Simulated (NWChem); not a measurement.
System: ethylene glycol (C₂H₆O₂); SMILES OCCO

```xyz
10

O     -0.5854    -1.2983    -0.1735
C      0.6018    -0.6786     0.2661
C      0.5721     0.7317    -0.2799
O     -0.5727     1.4075     0.1481
H     -0.7204    -2.1096     0.3237
H      0.6459    -0.6349     1.3716
H      1.5061    -1.2094    -0.0924
H      1.4554     1.2877     0.0732
H      0.6346     0.6835    -1.3872
H     -1.3008     0.7902    -0.0032
```
Atoms are numbered in this order, from 1.

Program: NWChem. All runs use the structure optimised with PBE0/def2-SVP. Level PBE0/def2-SVPD: single points from the atomic guess with DIIS by default; each run changes one setting, and all converged runs end within 0.3 mHa of each other.

| setting | SCF iterations |
|---|---|
| defaults | 7 |
| level shift of 0.5 Ha throughout | 11 |
| DIIS on 20 Fock matrices | 7 |
| 70 % damping for 30 cycles | 30 |
| no DIIS, 40 % damping | 15 |
| core-Hamiltonian guess | 13 |
